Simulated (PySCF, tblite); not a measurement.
**C4H9FGeO: geometry, infrared bands and NMR shifts**

Wanted: the infrared bands and NMR shifts of C4H9FGeO (`C[CH2][Ge@@H]([F])[C](C)=O`), by calculation.

The runs use tblite 0.8.0 and PySCF 2.14.0, with density-fitted response routines of our own; the level of theory stands in each step. All values are computed, except where a source is named. Atoms are numbered from 0 throughout.

## (1) The starting structure

16 atoms, charge 0, multiplicity 1; geometry from: force field or distance geometry start.

Bonds of the start (Å): C0–C1 1.53, C1–Ge2 1.96, Ge2–F3 1.77, Ge2–C4 1.92, C4–C5 1.49, C4–O6 1.22, C0–H7 1.11, C0–H8 1.11, C0–H9 1.12, C1–H10 1.11, C1–H11 1.11, Ge2–H12 1.54, C5–H13 1.12, C5–H14 1.11, C5–H15 1.10.

## (2) Geometry optimisation with GFN2-xTB

Job settings and geometry (Å):

```
{"job": {"kind": "relax", "xc": "GFN2-xTB", "basis": "xTB"}, "charge": 0, "multiplicity": 1}
C     -1.811100    -0.509500     0.698200
C     -1.749700     0.349800    -0.569300
Ge    -0.003000     0.126300    -1.422900
F      0.029200     1.096300    -2.905000
C      1.375500     0.722500    -0.227300
C      2.427200    -0.223500     0.236700
O      1.390400     1.888800     0.135300
H     -1.029600    -0.189700     1.425600
H     -1.674400    -1.581900     0.446200
H     -2.818700    -0.380700     1.180000
H     -2.546000     0.035400    -1.268800
H     -1.891700     1.411400    -0.295400
H      0.193500    -1.363100    -1.769400
H      3.435700     0.145700    -0.075300
H      2.394200    -0.285800     1.348500
H      2.271000    -1.233000    -0.177300
```

Command:

```sh
$ OMP_NUM_THREADS=1 python probes_run.py task.json out
```

One launch serves the whole session: the jobs run in the order shown.

The log of the run:

```text
step      E/eV     max force
  0    -649.77136    2.588
  1    -649.88724    2.108
  2    -649.94627    0.632
  3    -649.96048    0.417
  4    -649.98234    0.412
  5    -649.99738    0.478
  6    -650.01383    0.409
  7    -650.02464    0.367
  8    -650.03333    0.238
  9    -650.03841    0.185
 10    -650.04204    0.160
 11    -650.04459    0.129
 12    -650.04624    0.132
 13    -650.04750    0.095
 14    -650.04876    0.113
 15    -650.05006    0.123
 16    -650.05116    0.080
 17    -650.05203    0.078
 18    -650.05297    0.094
 19    -650.05438    0.123
 20    -650.05622    0.148
 21    -650.05791    0.105
 22    -650.05904    0.084
 23    -650.05990    0.102
 24    -650.06101    0.113
 25    -650.06267    0.134
 26    -650.06468    0.141
 27    -650.06666    0.112
 28    -650.06849    0.107
 29    -650.07024    0.152
 30    -650.07170    0.144
 31    -650.07253    0.084
 32    -650.07290    0.056
 33    -650.07319    0.057
 34    -650.07359    0.070
 35    -650.07406    0.075
 36    -650.07451    0.062
 37    -650.07487    0.048
 38    -650.07520    0.051
 39    -650.07555    0.054
 40    -650.07590    0.047
 41    -650.07623    0.047
 42    -650.07658    0.050
 43    -650.07698    0.073
 44    -650.07743    0.068
 45    -650.07781    0.049
 46    -650.07812    0.046
 47    -650.07841    0.054
 48    -650.07874    0.065
 49    -650.07909    0.054
 50    -650.07944    0.050
 51    -650.07980    0.049
 52    -650.08022    0.060
 53    -650.08074    0.065
 54    -650.08134    0.066
 55    -650.08198    0.070
 56    -650.08261    0.053
 57    -650.08327    0.067
 58    -650.08401    0.069
 59    -650.08483    0.101
 60    -650.08568    0.106
 61    -650.08644    0.078
 62    -650.08708    0.068
 63    -650.08764    0.062
 64    -650.08817    0.073
 65    -650.08865    0.059
 66    -650.08907    0.050
 67    -650.08950    0.060
 68    -650.09003    0.093
 69    -650.09068    0.108
 70    -650.09145    0.091
 71    -650.09229    0.074
 72    -650.09309    0.082
 73    -650.09418    0.092
 74    -650.09557    0.083
 75    -650.09737    0.094
 76    -650.09883    0.128
 77    -650.10064    0.116
 78    -650.10163    0.226
 79    -650.10272    0.093
 80    -650.10367    0.091
 81    -650.10451    0.076
 82    -650.10562    0.094
 83    -650.10660    0.119
 84    -650.10747    0.069
 85    -650.10819    0.066
 86    -650.10891    0.073
 87    -650.11007    0.133
 88    -650.11041    0.225
 89    -650.11243    0.105
 90    -650.11375    0.074
 91    -650.11605    0.083
 92    -650.11734    0.093
 93    -650.11954    0.093
 94    -650.12116    0.091
 95    -650.12234    0.082
 96    -650.12291    0.123
 97    -650.12377    0.094
 98    -650.12474    0.161
 99    -650.12543    0.049
100    -650.12576    0.050
101    -650.12616    0.067
102    -650.12706    0.095
103    -650.12823    0.111
104    -650.12978    0.113
105    -650.13144    0.112
106    -650.13305    0.140
107    -650.13475    0.163
108    -650.13628    0.159
109    -650.13828    0.118
110    -650.14021    0.093
111    -650.14236    0.125
112    -650.14428    0.133
113    -650.14569    0.181
114    -650.14820    0.152
115    -650.14963    0.105
116    -650.15078    0.086
117    -650.15130    0.072
118    -650.15166    0.041
119    -650.15194    0.045
120    -650.15207    0.026
121    -650.15223    0.029
122    -650.15238    0.046
123    -650.15271    0.059
124    -650.15321    0.095
125    -650.15391    0.096
126    -650.15460    0.084
127    -650.15519    0.056
128    -650.15577    0.069
129    -650.15689    0.095
130    -650.15895    0.136
131    -650.16157    0.153
132    -650.16243    0.276
133    -650.16720    0.167
134    -650.17028    0.127
135    -650.17345    0.300
136    -650.17447    0.145
137    -650.17617    0.074
138    -650.17713    0.137
139    -650.17815    0.115
140    -650.17969    0.075
141    -650.18024    0.076
142    -650.18090    0.087
143    -650.18180    0.068
144    -650.18251    0.088
145    -650.18323    0.068
146    -650.18357    0.036
147    -650.18373    0.036
148    -650.18387    0.044
149    -650.18411    0.056
150    -650.18433    0.047
151    -650.18461    0.040
152    -650.18487    0.033
153    -650.18511    0.041
154    -650.18533    0.040
155    -650.18553    0.048
156    -650.18575    0.036
157    -650.18592    0.036
158    -650.18603    0.028
159    -650.18610    0.016
160    -650.18613    0.014
161    -650.18615    0.013
162    -650.18617    0.013
163    -650.18621    0.013
164    -650.18624    0.015
165    -650.18626    0.013
166    -650.18628    0.008
```

Relaxation path: (not every step is listed)

```csv
step,energy from step 0 (eV),largest force (eV/Å)
0,0.0000,2.5879
1,-0.1159,2.1077
2,-0.1749,0.6318
3,-0.1891,0.4170
4,-0.2110,0.4119
5,-0.2260,0.4778
6,-0.2425,0.4088
7,-0.2533,0.3667
8,-0.2620,0.2384
23,-0.2885,0.1022
38,-0.3038,0.0507
53,-0.3094,0.0653
68,-0.3187,0.0931
83,-0.3352,0.1191
98,-0.3534,0.1610
113,-0.3743,0.1811
128,-0.3844,0.0692
143,-0.4104,0.0679
158,-0.4147,0.0281
161,-0.4148,0.0129
162,-0.4148,0.0128
163,-0.4149,0.0134
164,-0.4149,0.0147
165,-0.4149,0.0131
166,-0.4149,0.0078
```

Close pairs (by a distance rule), those that changed most:

```csv
bond,before (Å),after (Å),change (Å)
Ge2–C4,1.920,2.057,+0.137
C1–Ge2,1.957,2.001,+0.044
C0–H9,1.124,1.089,-0.035
C5–H13,1.118,1.088,-0.030
C0–H7,1.115,1.088,-0.026
C5–H14,1.114,1.090,-0.024
C4–O6,1.221,1.199,-0.023
C0–H8,1.110,1.089,-0.021
```

The final coordinates are the input of the step that follows.

## (3) Vibrational analysis with GFN2-xTB

Job settings and geometry (Å):

```
{"job": {"kind": "ir", "xc": "GFN2-xTB", "basis": "xTB"}, "charge": 0, "multiplicity": 1}
C     -2.496103    -0.300349     0.688686
C     -1.806151     0.289510    -0.534253
Ge     0.053844    -0.393983    -0.810633
F      0.427344    -0.012619    -2.517853
C      1.591735     0.581763     0.145098
C      2.961524     0.144192    -0.245366
O      1.337337     1.462057     0.917826
H     -1.951847    -0.049282     1.596758
H     -2.554797    -1.385247     0.614160
H     -3.508073     0.092020     0.776648
H     -2.372695     0.066456    -1.440549
H     -1.743017     1.375680    -0.444982
H      0.202110    -1.923099    -0.909478
H      3.729612     0.729585     0.256021
H      3.071218    -0.913090    -0.005027
H      3.050362     0.245352    -1.327029
```

The log of the run:

```text
mode    cm-1     km/mol
  1      23.9      1.82
  2      29.6      6.12
  3      74.9      2.46
  4      96.1      7.19
  5     126.8     10.93
  6     131.5      1.38
  7     217.2      0.52
  8     241.9      7.75
  9     258.8      1.80
 10     309.6      8.67
 11     425.1     57.26
 12     442.6    104.72
 13     518.0    144.26
 14     535.0     18.97
 15     590.9     78.55
 16     618.6     60.62
 17     719.8    129.51
 18     955.0      7.87
 19     960.3     26.63
 20     966.2      2.89
 21    1002.9      5.16
 22    1066.2     12.92
 23    1099.1    107.69
 24    1217.2      4.87
 25    1234.3      9.78
 26    1349.2     42.68
 27    1410.4      2.39
 28    1427.4     14.36
 29    1427.8     18.98
 30    1437.7      0.15
 31    1496.1      1.96
 32    1499.4      6.36
 33    1711.7    704.34
 34    1770.5    169.51
 35    2953.6     20.88
 36    2962.8     17.66
 37    2997.9      3.79
 38    3005.8      2.03
 39    3013.4     35.12
 40    3018.6     37.76
 41    3029.1     20.66
 42    3029.9     20.07
```

Which atoms move in the most intense modes:

```csv
cm⁻¹,km/mol,atoms
443,104.7,"F3 54 %, Ge2 20 %, C4 17 %"
518,144.3,"C1 23 %, C4 16 %, H12 14 %, O6 12 %"
591,78.5,H12 51 %
619,60.6,H12 79 %
720,129.5,"H10 28 %, H11 26 %, C1 17 %, H12 10 %"
1099,107.7,"C4 40 %, H13 30 %, C5 21 %"
1712,704.3,H12 92 %
1770,169.5,"C4 55 %, O6 37 %"
```

## (4) Shielding tensors: PBE0/pcSseg-1

Same as in step 3 but for these lines:

```diff
@@ -1,2 +1,2 @@
-{"job": {"kind": "ir", "xc": "GFN2-xTB", "basis": "xTB"}, "charge": 0, "multiplicity": 1}
+{"job": {"kind": "nmr", "xc": "PBE0", "basis": "pcSseg-1"}, "charge": 0, "multiplicity": 1}
 C     -2.496103    -0.300349     0.688686
```

With the program's defaults for keys left out, this is: GIAO PBE0/pcSseg-1 NMR shielding, non-relativistic, gas phase.

The log of the run:

```text
coarse grid: 60864 points
cycle   1  E = -2408.8232315208  dE = -1.006e-01  |g| = 1.309e+00  |ddm| = 3.564e+00
cycle   2  E = -2408.1078474534  dE =  7.154e-01  |g| = 2.350e+00  |ddm| = 2.571e+00
cycle   3  E = -2409.0299428727  dE = -9.221e-01  |g| = 3.881e-01  |ddm| = 2.084e+00
cycle   4  E = -2409.0544174432  dE = -2.447e-02  |g| = 1.413e-01  |ddm| = 3.244e-01
cycle   5  E = -2409.0572909276  dE = -2.873e-03  |g| = 4.566e-02  |ddm| = 1.126e-01
cycle   6  E = -2409.0575995269  dE = -3.086e-04  |g| = 1.125e-02  |ddm| = 3.330e-02
cycle   7  E = -2409.0576240688  dE = -2.454e-05  |g| = 2.244e-03  |ddm| = 1.241e-02
cycle   8  E = -2409.0576251241  dE = -1.055e-06  |g| = 6.764e-04  |ddm| = 2.345e-03
final grid: 129032 points
cycle   9  E = -2409.0576688334  dE =  1.078e-07  |g| = 1.098e-03  |ddm| = 1.756e-03
cycle  10  E = -2409.0576682102  dE =  6.232e-07  |g| = 2.113e-03  |ddm| = 2.237e-03
cycle  11  E = -2409.0576690762  dE = -8.660e-07  |g| = 2.258e-04  |ddm| = 1.492e-03
cycle  12  E = -2409.0576690872  dE = -1.096e-08  |g| = 1.620e-05  |ddm| = 1.531e-04
cycle  13  E = -2409.0576690872  dE = -4.366e-11  |g| = 7.140e-06  |ddm| = 1.819e-05
converged SCF energy = -2409.0576690872

GIAO shielding tensors (ppm)
atom      isotropic    diamagn.    paramagn.     s11        s22        s33       span
  0 C      177.643     247.342     -69.699    171.394    173.481    188.056     16.662
  1 C      170.192     253.183     -82.990    148.691    175.080    186.806     38.115
  2 Ge    1332.969    2756.622   -1423.652   1184.120   1330.960   1483.829    299.709
  3 F      399.322     477.139     -77.817    360.402    388.244    449.321     88.919
  4 C      -43.345     255.116    -298.460   -109.183   -100.732     79.881    189.064
  5 C      148.057     252.882    -104.825    116.923    136.194    191.054     74.132
  6 O     -444.451     403.397    -847.848  -1175.602   -466.213    308.462   1484.064
  7 H       30.688      31.150      -0.462     25.578     29.550     36.936     11.359
  8 H       30.638      29.882       0.756     25.694     29.325     36.896     11.203
  9 H       30.253      27.491       2.762     25.389     27.226     38.144     12.755
 10 H       30.254      30.561      -0.307     24.881     29.399     36.480     11.599
 11 H       29.803      32.415      -2.613     25.382     28.682     35.344      9.963
 12 H       25.503      29.673      -4.170     19.592     21.454     35.464     15.872
 13 H       29.377      27.404       1.973     26.325     26.986     34.818      8.494
 14 H       29.095      29.581      -0.485     26.021     29.379     31.886      5.865
 15 H       28.544      28.904      -0.359     25.074     30.007     30.551      5.477
```

Run time: 1.8 min. Hardware: 1 thread of Intel Xeon at 2.50GHz, shared host; peak memory 0.77 GiB.

Shifts follow as δ = σ(reference) − σ, with reference shieldings (ppm) from runs at the same level and on the same kind of geometry: ¹H TMS 31.72, ¹³C TMS 186.9, ¹⁹F CFCl3 170.9, ¹⁷O H2O 336.1, ⁷³Ge GeMe4 1331. The references are single molecules in the gas phase, so shifts against H2O, NH3, PH3, H3PO4 or CFCl3 are not on the usual liquid scales and can be off by tens of ppm. Atoms listed in one row are averaged.

```csv
atoms,environment,σ (ppm),δ (ppm)
C4,carbonyl carbon,-43.3,230.3
C5,methyl carbon α to a carbonyl,148.1,38.9
C1,sp3 CH2 bonded to Ge,170.2,16.7
C0,methyl carbon,177.6,9.3
H12,"hydrogen on a germanium bonded to 2 C, F",25.50,6.21
"H13, H14, H15",hydrogen on a methyl carbon α to a carbonyl,29.01,2.71
H11,hydrogen on an sp3 CH2 bonded to Ge,29.80,1.91
H10,hydrogen on an sp3 CH2 bonded to Ge,30.25,1.46
"H7, H8, H9",hydrogen on a methyl carbon,30.53,1.19
Ge2,"germanium bonded to 2 C, F, H",1333,-2
F3,fluorine bonded to Ge,399.3,-228.4
O6,carbonyl oxygen,-444.5,780.5
```

Charges from the same density, by scheme (e):

```csv
atoms,Mulliken,IAO,Hirshfeld,ESP fit
C0,-0.28,-0.41,-0.12,-0.30
C1,-0.54,-0.49,-0.13,-0.03
Ge2,0.88,0.94,0.44,0.40
F3,-0.52,-0.55,-0.28,-0.38
C4,-0.07,0.20,0.10,0.50
C5,-0.25,-0.47,-0.12,-0.47
O6,-0.33,-0.37,-0.22,-0.44
```

Mayer bond orders: C0–C1 1.03, C1–Ge2 0.96, Ge2–F3 0.76, Ge2–C4 0.77, C4–C5 0.99, C4–O6 1.96.

## (5) Results

| quantity | value |
| --- | --- |
| strongest single infrared mode (GFN2-xTB) | 1712 cm⁻¹, 704 km/mol |
| zero-point energy (GFN2-xTB) | 73.5 kcal/mol |
| ¹³C shifts against TMS (PBE0/pcSseg-1) | 230.3, 38.9, 16.7, 9.3 ppm |
| ¹H shifts against TMS (PBE0/pcSseg-1, means over atoms taken as alike) | 6.21, 2.71, 1.91, 1.46, 1.19 ppm |
| ⁷³Ge shifts against GeMe4 (PBE0/pcSseg-1) | -2 ppm |
| ¹⁹F shifts against CFCl3 (PBE0/pcSseg-1) | -228.4 ppm |
| ¹⁷O shifts against H2O (PBE0/pcSseg-1) | 780.5 ppm |

The optimisation took 166 steps and gained 0.415 eV; among the close pairs (by a distance rule), Ge2–C4 changed most, from 1.920 to 2.057 Å. No mode is imaginary among the 42: a minimum at this level. The strongest single mode, at 1712 cm⁻¹, moves mainly H12. GFN2-xTB is a fitted tight-binding method: band positions and strengths are rough. Its intensities can rank the bands wrongly. At PBE0/pcSseg-1: The widest tensor belongs to O6: span 1484 ppm, with a paramagnetic part of -848 ppm. Spin-orbit coupling is left out, which matters for shieldings and couplings at and beside the heavy atoms.
